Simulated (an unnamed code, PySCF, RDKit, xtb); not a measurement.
**Solving GeN2H3F, step by step**

Task: start from the formula GeN2H3F, draw up candidate structures, narrow them down in stages, and characterise the one that lies lowest at 400 K.

The funnel: GFN2-xTB relaxations, single points with a density functional, relaxations at r2SCAN-D4/def2-SVP, harmonic vibrations, and a last energy at a higher level. All values are calculated.

7 further runs of the same task are left out: 7 set aside as unsound or not needed.

**1. Possible bonding patterns**

All bonding patterns within simple valence rules are listed by program: one Lewis structure each, at most two rings and one unusual centre or charged pair. O–O, O–halogen and N–halogen bonds and N–N–N chains are not drawn. That gives 13 candidates.

```
label                  SMILES     spin
 c021    [N]#[Ge-]([NH3+])[F]  singlet
 c042   [NH-]/[NH+]=[GeH]\[F]  singlet
 c124     [N-]=[NH+][GeH2][F]  singlet
 c164    [F][Ge-]1[NH][NH2+]1  singlet
 c191  [F][Ge@@H]1[N-][NH2+]1  singlet
 c195         N/[N]=[GeH]\[F]  singlet
 c213          N=[N][GeH2][F]  singlet
 c426       N/[NH+]=[Ge-]\[F]  singlet
 c440   [NH-]/[NH+]=[GeH]/[F]  singlet
 c814     [NH]=[Ge]([NH2])[F]  singlet
 c935       N/[NH+]=[Ge-]/[F]  singlet
 c943         N/[N]=[GeH]/[F]  singlet
 c984      [F][GeH]1[NH][NH]1  singlet
```

Candidates are built by distance geometry, with a force field where one applies, in up to four conformers (letters a to d). 7 starts with atoms placed at random are added, to find patterns that the rules miss.

**2. First filter: tight binding**

All 20 starts are relaxed the same way. One of them, c443 (atoms placed at random), in full:

The input, start.xyz:

```xyz
7
c443
F     -0.715830     0.447840     1.038280
Ge     0.301780     1.562040    -0.171960
N     -1.145310     1.281690    -1.489480
N      0.729030    -0.236100    -0.936710
H      1.592800     1.121650    -0.610180
H      0.249960     1.566370     1.550610
H      1.086800    -1.010600    -1.100330
```

Command:

```bash
$ xtb start.xyz --gfn 2 --opt
```

Log, cut to the lines that bear on the results:

```text
* xtb version 6.7.1
[...]
          :  # basis functions                  25          :
[...]
          :  # electrons                        24          :
[...]
          :  Hamiltonian                  GFN2-xTB          :
[...]
          :  net charge                          0          :
          :  unpaired electrons                  0          :
[...]
   *** convergence criteria satisfied after 24 iterations ***
[...]
   *** GEOMETRY OPTIMIZATION CONVERGED AFTER 96 ITERATIONS ***
[...]
   *** convergence criteria satisfied after 3 iterations ***
[...]
         ::                     SUMMARY                     ::
         :::::::::::::::::::::::::::::::::::::::::::::::::::::
         :: total energy             -14.013604931826 Eh    ::
         :: gradient norm              0.000493607866 Eh/a0 ::
         :: HOMO-LUMO gap              1.715786590874 eV    ::
         ::.................................................::
         :: SCC energy               -14.085095476417 Eh    ::
         :: -> isotropic ES            0.022215502260 Eh    ::
         :: -> anisotropic ES          0.001158840665 Eh    ::
         :: -> anisotropic XC          0.010555299329 Eh    ::
         :: -> dispersion             -0.003166194407 Eh    ::
         :: repulsion energy           0.071490544591 Eh    ::
         :: add. restraining           0.000000000000 Eh    ::
         :: total charge              -0.000000000000 e     ::
         :::::::::::::::::::::::::::::::::::::::::::::::::::::
[...]
        12        2.0000           -0.3737987             -10.1716 (HOMO)
        13                         -0.3107447              -8.4558 (LUMO)
[...]
     #   Z          covCN         q      C6AA      α(0)
     1   9 F        0.707    -0.341    12.813     4.227
     2  32 Ge       2.486     0.264   219.082    29.147
     3   7 N        1.815    -0.218    26.582     7.639
     4   7 N        2.720    -0.059    22.381     7.026
     5   1 H        0.860     0.174     1.251     1.752
     6   1 H        0.924     0.006     2.954     2.688
     7   1 H        0.860     0.174     1.247     1.749
[...]
     #   Z sym  total        # sym  WBO       # sym  WBO       # sym  WBO
 ---------------------------------------------------------------------------
     1   9 F    1.135 --     2 Ge   1.005
     2  32 Ge   3.278 --     3 N    1.331     1 F    1.005     6 H    0.738
                             4 N    0.181
     3   7 N    3.024 --     4 N    1.430     2 Ge   1.331     6 H    0.147
     4   7 N    3.581 --     3 N    1.430     7 H    0.934     5 H    0.933
                             2 Ge   0.181
     5   1 H    0.970 --     4 N    0.933
     6   1 H    1.000 --     2 Ge   0.738     3 N    0.147
     7   1 H    0.970 --     4 N    0.934
 ---------------------------------------------------------------------------
[...]
molecular dipole:
                 x           y           z       tot (Debye)
 q only:        1.258       0.181      -0.966
   full:        1.107       0.230      -1.204       4.199
molecular quadrupole (traceless):
[...]
          | TOTAL ENERGY              -14.013604931826 Eh   |
          | GRADIENT NORM               0.000493607866 Eh/α |
          | HOMO-LUMO GAP               1.715786590874 eV   |
           -------------------------------------------------
[...]
```

**3. The minima found**

17 of the 20 relaxations converged; 6 ended on a minimum already found. 11 distinct structures remain:

```
label             start          SMILES after     spin  energy (kcal/mol)           note
c440a  drawn and random    [NH2][NH][Ge][F] ‡  singlet                0.0  bonds changed
c935a             drawn    [NH2][NH][Ge][F] ‡  singlet                1.5               
c164a             drawn  [F][Ge]1[NH][NH2]1 ‡  singlet                7.7               
c191a  drawn and random       N/[N]=[GeH]\[F]  singlet               46.2  bonds changed
c195a             drawn   [FH].[NH2][N][Ge] ‡  singlet               49.0     fell apart
 c362            random   [FH].[NH2][N][Ge] ‡  singlet               51.1     fell apart
 c592            random   [FH].[NH2][N][Ge] ‡  singlet               51.1     fell apart
 c201            random   [FH].[NH2][N][Ge] ‡  singlet               51.1     fell apart
c213a             drawn        N=[N][GeH2][F]  singlet               63.2               
 c475            random   [F][GeH].[N][NH2] ‡  singlet               74.6  loosely bound
c124a             drawn   [N-]=[NH+][GeH2][F]  singlet               78.7
```

‡ marks the bonded skeleton alone, with all bonds drawn single: no Lewis structure was assigned that passes a check against the bond lengths.

**4. Screening with a density functional**

A choice of the minima (the low ones first, few conformers of a pattern, up to a cap) and the lowest that fell apart get a single point at r2SCAN-D4/def2-SVP on the tight-binding geometry, and one at HF/STO-3G for comparison. The lowest singlets are also tried as triplets at the same geometry (label ending in t). The first, c440a:

The input, input.yaml:

```yaml
crystal:
  periodic: [false, false, false]
  atoms:
    - symbol: F
      position_ang: [-0.311505, -0.089831, -1.655901]
    - symbol: Ge
      position_ang: [-1.796740, -1.151427, -1.884733]
    - symbol: "N"
      position_ang: [-1.911148, -0.004159, 0.842759]
    - symbol: N
      position_ang: [-2.476072, -0.723387, -0.259246]
    - symbol: H
      position_ang: [-2.381952, 0.899118, 0.927666]
    - symbol: H
      position_ang: [-3.336008, -1.157088, 0.058754]
    - symbol: H
      position_ang: [-0.944258, 0.190557, 0.590351]
basis:
  gaussian: {orbitals: def2-SVP}
scf: {lower_state_search: "off"}
hamiltonian: {xc: r2scan, dispersion: d4}
```

Command:

```bash
$ dft run input.yaml --threads 2 --pin off --max-ram 4350MiB --events-out events.jsonl --progress --plain --runs-dir runs
```

Log, cut to the lines that bear on the results:

```text
Warning: RAYON_NUM_THREADS=2 ignored (pool sized by the plan → 2); use --threads N
Functional definition: r2SCAN
  name "r2SCAN"
[...]
1017 factors; their error is unknown
[...]
mean field -62249.65172654 eV, -2287.6325066211 hartree, gradient 4.2e-6 eV, S^2 0.000000; 0 other end points of the search recorded, 0 dependent functions left out
reference -62249.65173516 eV, -2287.6325069376 hartree; 29, 29 occupied and 60, 60 virtual orbitals, 1017 factors
Total energy: -62249.68091506 eV, -2287.6335792794 hartree
Checks for a lower state left out: stability, starts, cluster_reference, orbital_swaps, neighbouring_geometries, increment
```

Wall time 3.3 s (2 threads of Intel Xeon at 2.50GHz (Skylake/Cascade Lake), shared host).

Relative energies in kcal/mol, each column from its lowest structure that stays in one piece:

```
 label                SMILES     spin  GFN2-xTB  HF/STO-3G  r2SCAN-D4/def2-SVP
 c440a    [NH2][NH][Ge][F] ‡  singlet       0.0        0.0                 0.0
 c935a    [NH2][NH][Ge][F] ‡  singlet       1.5        0.3                 3.2
 c164a  [F][Ge]1[NH][NH2]1 ‡  singlet       7.7       13.7                 8.8
 c191a       N/[N]=[GeH]\[F]  singlet      46.2       53.3                36.6
 c195a   [FH].[NH2][N][Ge] ‡  singlet      49.0       44.9                39.9
c440at    [NH2][NH][Ge][F] ‡  triplet         –          –                73.0
c164at  [F][Ge]1[NH][NH2]1 ‡  triplet         –          –                98.0
```

‡ marks the bonded skeleton alone, with all bonds drawn single: no Lewis structure was assigned that passes a check against the bond lengths.

**5. Relaxing the best candidates**

3 candidates are relaxed at r2SCAN-D4/def2-SVP (chosen among the lowest in one piece). The first, c440a:

The input, input.yaml:

```yaml
crystal:
  periodic: [false, false, false]
  atoms:
    - {symbol: F, position_ang: [-0.311505, -0.089831, -1.655901]}
    - {symbol: Ge, position_ang: [-1.796740, -1.151427, -1.884733]}
    - {symbol: "N", position_ang: [-1.911148, -0.004159, 0.842759]}
    - {symbol: "N", position_ang: [-2.476072, -0.723387, -0.259246]}
    - {symbol: H, position_ang: [-2.381952, 0.899118, 0.927666]}
    - {symbol: H, position_ang: [-3.336008, -1.157088, 0.058754]}
    - {symbol: H, position_ang: [-0.944258, 0.190557, 0.590351]}
basis:
  gaussian:
    orbitals: def2-SVP
hamiltonian:
  xc: {name: r2SCAN}
  dispersion: d4
scf:
  lower_state_search: off
relax:
  f_tol: 0.003
```

Command:

```bash
$ dft run input.yaml --threads 2 --pin off --max-ram 4350MiB --events-out events.jsonl --progress --plain --runs-dir runs
```

Log, cut to the lines that bear on the results:

```text
Warning: RAYON_NUM_THREADS=2 ignored (pool sized by the plan → 2); use --threads N
[...]
[... 2 set-up lines as earlier in the session ...]
[...]
1017 factors; their error is unknown
[...]
mean field -62249.65172516 eV, -2287.6325065701 hartree, gradient 2.6e-6 eV, S^2 0.000000; 0 other end points of the search recorded, 0 dependent functions left out
[...]
reference -62249.65173377 eV, -2287.6325068866 hartree; 29, 29 occupied and 60, 60 virtual orbitals, 1017 factors
relax step   1: F+E_penalty+E_count = -62249.68090506 eV  Δ(F+E_penalty+E_count) = +0.000e0 eV  max|allowed force component| = 1.058e0 eV/Å  Δτ_max = 0.0000 Å  (18 SCF iters, accepted)
[...]
relax step   7: F+E_penalty+E_count = -62249.74899792 eV  Δ(F+E_penalty+E_count) = -1.461e-5 eV  max|allowed force component| = 6.315e-3 eV/Å  Δτ_max = 0.0030 Å  (23 SCF iters, accepted)
[...]
relax step   8: F+E_penalty+E_count = -62249.74900018 eV  Δ(F+E_penalty+E_count) = -2.267e-6 eV  max|allowed force component| = 2.055e-3 eV/Å  Δτ_max = 0.0014 Å  (23 SCF iters, accepted)
Total energy: -62249.74900877 eV, -2287.6360816771 hartree
Atom 0 at    -0.342908    -0.096159    -1.551207 Å, force    -0.000024    -0.000445    -0.000128 eV/Å
Atom 1 at    -1.779133    -1.104684    -1.878812 Å, force    -0.000129     0.000333     0.000322 eV/Å
Atom 2 at    -1.893490    -0.012777     0.817545 Å, force    -0.002055     0.001150     0.000518 eV/Å
Atom 3 at    -2.500539    -0.720790    -0.242769 Å, force    -0.000330    -0.000310    -0.000572 eV/Å
Atom 4 at    -2.352177     0.900686     0.900508 Å, force     0.000462    -0.000715     0.000387 eV/Å
Atom 5 at    -3.348371    -1.192868     0.072687 Å, force     0.001788     0.000459     0.000057 eV/Å
Atom 6 at    -0.941065     0.190376     0.501698 Å, force     0.000287    -0.000473    -0.000583 eV/Å
Dipole moment:    -0.415932     0.057517     0.102391 e Å
Checks for a lower state left out: stability, starts, cluster_reference, orbital_swaps, neighbouring_geometries, increment
```

Wall time 29 s (2 threads of Intel Xeon at 2.50GHz (Skylake/Cascade Lake), shared host).

Energy change by step (eV): 0.0000, -0.0532, -0.0670, -0.0679, -0.0681, -0.0681, -0.0681, -0.0681.

After the run. Bond lengths: F1–Ge2 1.785 Å, Ge2–N4 1.829 Å, N3–N4 1.412 Å, N3–H5 1.026 Å, N4–H6 1.020 Å, N3–H7 1.024 Å. Angles: F1–Ge2–N4 92.0°, Ge2–N4–N3 127.4°, Ge2–N4–H6 120.5°, N3–N4–H6 110.9°, N4–N3–H5 108.4°, N4–N3–H7 105.5°, H5–N3–H7 105.3°.

**6. Ranking at r2SCAN-D4/def2-SVP**

```
label     spin  r2SCAN-D4/def2-SVP (kcal/mol)  r2SCAN-D4/def2-SVP, relaxed (kcal/mol)  time
c440a  singlet                            0.0                                     0.0  29 s
c935a  singlet                            3.2                                     3.1  54 s
c164a  singlet                            8.8                                     7.1  38 s
```

c440a: Bond lengths: F1–Ge2 1.785 Å, Ge2–N4 1.829 Å, N3–N4 1.412 Å, N3–H5 1.026 Å, N4–H6 1.020 Å, N3–H7 1.024 Å. Angles: F1–Ge2–N4 92.0°, Ge2–N4–N3 127.4°, Ge2–N4–H6 120.5°, N3–N4–H6 110.9°, N4–N3–H5 108.4°, N4–N3–H7 105.5°, H5–N3–H7 105.3°.

c935a: Bond lengths: F1–Ge2 1.770 Å, Ge2–N4 1.827 Å, N3–N4 1.413 Å, N3–H5 1.021 Å, N3–H6 1.023 Å, N4–H7 1.023 Å. Angles: F1–Ge2–N4 93.1°, Ge2–N4–N3 128.1°, Ge2–N4–H7 119.8°, N3–N4–H7 111.7°, N4–N3–H5 109.2°, N4–N3–H6 109.7°, H5–N3–H6 106.8°.

c164a: Bond lengths: F1–Ge2 1.795 Å, Ge2–N3 1.940 Å, N3–N4 1.451 Å, N3–H5 1.024 Å, N4–H6 1.023 Å, N4–H7 1.021 Å. Angles: F1–Ge2–N3 95.3°, Ge2–N3–N4 75.4°, Ge2–N3–H5 117.5°, N4–N3–H5 108.5°, N3–N4–H6 116.3°, N3–N4–H7 113.0°, H6–N4–H7 112.1°.

**7. Harmonic analysis of the finalists**

The lowest few in one piece go on as finalists. Harmonic vibrations at r2SCAN-D4/def2-SVP test each finalist and give the zero-point energy and the thermal terms. The first, c440a:

The input, input.yaml:

```yaml
crystal:
  periodic: [false, false, false]
  atoms:
    - {symbol: F, position_ang: [-0.342908, -0.096159, -1.551207]}
    - {symbol: Ge, position_ang: [-1.779133, -1.104684, -1.878812]}
    - {symbol: "N", position_ang: [-1.893490, -0.012777, 0.817545]}
    - {symbol: N, position_ang: [-2.500539, -0.720790, -0.242769]}
    - {symbol: H, position_ang: [-2.352177, 0.900686, 0.900508]}
    - {symbol: H, position_ang: [-3.348371, -1.192868, 0.072687]}
    - {symbol: H, position_ang: [-0.941065, 0.190376, 0.501698]}
basis:
  gaussian:
    orbitals: def2-SVP
scf:
  lower_state_search: off
hamiltonian:
  xc: {name: r2SCAN}
  dispersion: d4
phonons: {}
```

Command:

```bash
$ dft run input.yaml --threads 2 --pin off --max-ram 4350MiB --events-out events.jsonl --progress --plain --runs-dir runs
```

Log, cut to the lines that bear on the results:

```text
Warning: RAYON_NUM_THREADS=2 ignored (pool sized by the plan → 2); use --threads N
[... 2 set-up lines as earlier in the session ...]
[...]
1017 factors; their error is unknown
[...]
mean field -62249.71967757 eV, -2287.6350037751 hartree, gradient 3.2e-6 eV, S^2 0.000000; 0 other end points of the search recorded, 0 dependent functions left out
[...]
reference -62249.71968616 eV, -2287.6350040910 hartree; 29, 29 occupied and 60, 60 virtual orbitals, 1017 factors
[...]
1017 factors; their error is unknown
mean field -62249.71962996 eV, -2287.6350020258 hartree, gradient 3.6e-6 eV, S^2 0.000000; 0 other end points of the search recorded, 0 dependent functions left out
[...]
reference -62249.71963856 eV, -2287.6350023416 hartree; 29, 29 occupied and 60, 60 virtual orbitals, 1017 factors
[...]
1017 factors; their error is unknown
[...]
Total energy: -62249.74899295 eV, -2287.6360810956 hartree
Atom 0 at    -0.342908    -0.096159    -1.551207 Å, force     0.000081    -0.000487    -0.000312 eV/Å
Atom 1 at    -1.779133    -1.104684    -1.878812 Å, force    -0.000371     0.000307     0.000398 eV/Å
Atom 2 at    -1.893490    -0.012777     0.817545 Å, force    -0.002192     0.001113     0.000524 eV/Å
Atom 3 at    -2.500539    -0.720790    -0.242769 Å, force    -0.000019    -0.000275    -0.000694 eV/Å
Atom 4 at    -2.352177     0.900686     0.900508 Å, force     0.000453    -0.000718     0.000394 eV/Å
Atom 5 at    -3.348371    -1.192868     0.072687 Å, force     0.001804     0.000452     0.000025 eV/Å
Atom 6 at    -0.941065     0.190376     0.501698 Å, force     0.000244    -0.000392    -0.000336 eV/Å
Dipole moment:    -0.415933     0.057516     0.102394 e Å
Vibrations: 213.98 230.03 255.96 384.94 570.96 628.23 641.09 958.72 1180.29 1262.13 1448.85 1662.24 3422.59 3522.98 3543.90 cm⁻¹, zero-point energy 1.235310 eV
Checks for a lower state left out: stability, starts, cluster_reference, orbital_swaps, neighbouring_geometries, increment
```

Wall time 2.2 min (2 threads of Intel Xeon at 2.50GHz (Skylake/Cascade Lake), shared host).

**8. Zero-point energy and free-energy terms**

At 400 K and 1 atm, ideal gas, rigid rotor and harmonic oscillator:

```
label                SMILES     spin  point group  lowest mode (cm⁻¹)  zero-point (kcal/mol)  G − E (kcal/mol)
c440a    [NH2][NH][Ge][F] ‡  singlet           C1                 214                   28.5               1.8
c935a    [NH2][NH][Ge][F] ‡  singlet           C1                 107                   28.0               0.5
c164a  [F][Ge]1[NH][NH2]1 ‡  singlet           C1                 199                   28.0               1.6
```

Chiral structures get −RT ln 2 for their mirror image.

‡ marks the bonded skeleton alone, with all bonds drawn single: no Lewis structure was assigned that passes a check against the bond lengths.

**9. Last filter: a higher level**

Single points at CCSD(T)/def2-TZVP on the refined geometries decide the order.

c440a, CCSD(T)/def2-TZVP:

The input, input.yaml:

```yaml
crystal:
  periodic: [false, false, false]
  atoms:
    - symbol: F
      position_ang: [-0.342908, -0.096159, -1.551207]
    - symbol: Ge
      position_ang: [-1.779133, -1.104684, -1.878812]
    - symbol: "N"
      position_ang: [-1.893490, -0.012777, 0.817545]
    - symbol: N
      position_ang: [-2.500539, -0.720790, -0.242769]
    - symbol: H
      position_ang: [-2.352177, 0.900686, 0.900508]
    - symbol: H
      position_ang: [-3.348371, -1.192868, 0.072687]
    - symbol: H
      position_ang: [-0.941065, 0.190376, 0.501698]
basis:
  gaussian:
    orbitals: def2-TZVP
total_charge: 0
correlation:
  method: ccsd_t
  frozen_orbitals: {H: 0, "N": 1, Ge: 9, F: 1}
```

Command:

```bash
$ dft run input.yaml --threads 2 --pin off --max-ram 4350MiB --events-out events.jsonl --progress --plain --runs-dir runs
```

Log, cut to the lines that bear on the results:

```text
Warning: RAYON_NUM_THREADS=2 ignored (pool sized by the plan → 2); use --threads N
Functional definition: HF
  name "HF"
[...]
1082 factors; integrals over basis functions are off by at most 1.1e-3 eV
[...]
mean field -62192.92445469 eV, -2285.5478178314 hartree, gradient 1.1e-6 eV, S^2 0.000000; 0 other end points of the search recorded, 0 dependent functions left out
12 core orbitals not correlated: weight in the atoms' cores, before any rotation towards them, 1.000 or more for the frozen orbitals, at most 0.000 for the correlated occupied ones
reference -62192.92445469 eV, -2285.5478178314 hartree; 17, 17 occupied and 130, 130 virtual orbitals, 1082 factors
second order -24.51005521 eV of doubles, -0.00000000 eV of singles
cycle   1  -24.01109726 eV  change    5.0e-1 eV  update   1.3e-1
[...]
cycle  10  -24.79060272 eV  change   -2.5e-5 eV  update   4.0e-5
perturbative correction -0.96413849 eV, -0.0354314361 hartree
Total energy: -62218.67919590 eV, -2286.4942871138 hartree
```

It took 84 s on 2 threads of Intel Xeon at 2.50GHz (Skylake/Cascade Lake), shared host; peak memory 1.3 GiB.

**10. c935a at CCSD(T)/def2-TZVP**

The input, input.yaml:

```yaml
crystal:
  periodic: [false, false, false]
  atoms:
    - {symbol: F, position_ang: [-2.273635, -1.426204, -2.636339]}
    - {symbol: Ge, position_ang: [-2.843516, -1.503632, -0.962299]}
    - {symbol: N, position_ang: [-1.487700, 0.288675, 0.900666]}
    - {symbol: N, position_ang: [-1.715816, -0.174647, -0.414137]}
    - {symbol: H, position_ang: [-1.598346, -0.487684, 1.553969]}
    - {symbol: H, position_ang: [-2.194825, 0.985591, 1.147587]}
    - {symbol: H, position_ang: [-1.066686, 0.247756, -1.081912]}
basis:
  gaussian:
    orbitals: def2-TZVP
correlation:
  method: ccsd_t
  frozen_orbitals: {H: 0, "N": 1, Ge: 9, F: 1}
```

Command:

```bash
$ dft run input.yaml --threads 2 --pin off --max-ram 4350MiB --events-out events.jsonl --progress --plain --runs-dir runs
```

Log, cut to the lines that bear on the results:

```text
Warning: RAYON_NUM_THREADS=2 ignored (pool sized by the plan → 2); use --threads N
[... 2 set-up lines as earlier in the session ...]
[...]
1082 factors; integrals over basis functions are off by at most 1.4e-3 eV
[...]
mean field -62192.93133226 eV, -2285.5480705775 hartree, gradient 2.2e-6 eV, S^2 0.000000; 0 other end points of the search recorded, 0 dependent functions left out
12 core orbitals not correlated: weight in the atoms' cores, before any rotation towards them, 1.000 or more for the frozen orbitals, at most 0.000 for the correlated occupied ones
reference -62192.93133226 eV, -2285.5480705775 hartree; 17, 17 occupied and 130, 130 virtual orbitals, 1082 factors
second order -24.44402485 eV of doubles, -0.00000000 eV of singles
cycle   1  -23.97242546 eV  change    4.7e-1 eV  update   1.2e-1
[...]
cycle  10  -24.73900898 eV  change   -1.9e-5 eV  update   4.0e-5
perturbative correction -0.94717312 eV, -0.0348079703 hartree
Total energy: -62218.61751437 eV, -2286.4920203593 hartree
```

It took 81 s on 2 threads of Intel Xeon at 2.50GHz (Skylake/Cascade Lake), shared host; peak memory 1.3 GiB.

(Continued in part 2 of 2.)
